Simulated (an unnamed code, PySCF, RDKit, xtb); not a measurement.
**Isomers of C2H7NSeSi2, a sample narrowed down**

Which of a sample of isomers of C2H7NSeSi2 is the most stable in the gas at 298.15 K, and what are its properties? The sample is small against all isomers, and the most stable one of this formula need not be in it.

The funnel: GFN2-xTB relaxations, single points with a density functional, relaxations at PBE0-D3(BJ)/def2-SVP, harmonic vibrations (at GFN2-xTB), and a last energy at a higher level. All values are calculated.

## 1. Candidates

Isomers were taken from a list of plausible structures; this is a sample, not all of them. That gives 6 candidates.

```csv
label,SMILES,spin
c376,N#C[Se]C[SiH2][SiH3],singlet
c571,C#C[Si@H]([SeH])[SiH2]N,singlet
c599,N#C[SiH2][Se]C[SiH3],singlet
c726,N#CC[SiH2][Se][SiH3],singlet
c888,C[Si@H](C#N)[Se][SiH3],singlet
c930,C#C[Si@H]([SeH])N[SiH3],singlet
```

Candidates are built by distance geometry, with a force field where one applies, in up to four conformers (letters a to d).

Q: Predict the outcome of this search (final energies at CCSD(T)/def2-SVP + MP2/def2-TZVPP - MP2/def2-SVP).

| quantity | value |
| --- | --- |
| lowest structure found | C[Si@H](C#N)[Se][SiH3], singlet |
| next finalist | N#CC[SiH2][Se][SiH3], singlet, 13.2 kcal/mol higher in G |
| share at equilibrium, among the finalists | 100.0 % |
| dipole moment (PBE0/def2-SVPD) | 3.51 D |
| HOMO energy (PBE0/def2-SVPD) | -7.42 eV |
| LUMO energy (PBE0/def2-SVPD) | -1.03 eV |
| HOMO–LUMO gap (PBE0/def2-SVPD) | 6.39 eV |
| lowest excitation (TD-PBE0/def2-SVPD) | 5.17 eV (f = 0.019) |
| strongest of the states computed, same level | 6.97 eV (f = 0.034) |
| lowest triplet excitation, same level, Tamm-Dancoff | 4.83 eV |
| vertical ionisation energy | 9.32 eV |
| vertical electron affinity | -0.39 eV (unbound: the value depends on the basis) |
| vertical triplet less singlet | +5.00 eV |

The lowest structure found is `C[Si@H](C#N)[Se][SiH3]`. The margin of 13.2 kcal/mol over the next finalist is beyond the usual error of the last level; it says nothing of structures that weren't ranked. HF/STO-3G, r2SCAN-D4/def2-SVP, PBE0-D3(BJ)/def2-SVP, HF/def2-SVP and MP2/def2-SVP already put its bonding pattern lowest among the structures in one piece; GFN2-xTB favours the singlet N#CC[SiH2][Se][SiH3]. 3 minima inside the window were never screened. Lowest found is not proven lowest: the search is finite, and each finalist counts with one conformer. Only 6 drawn patterns were tried, so whole families of isomers are missing, and the result ranks this sample alone.
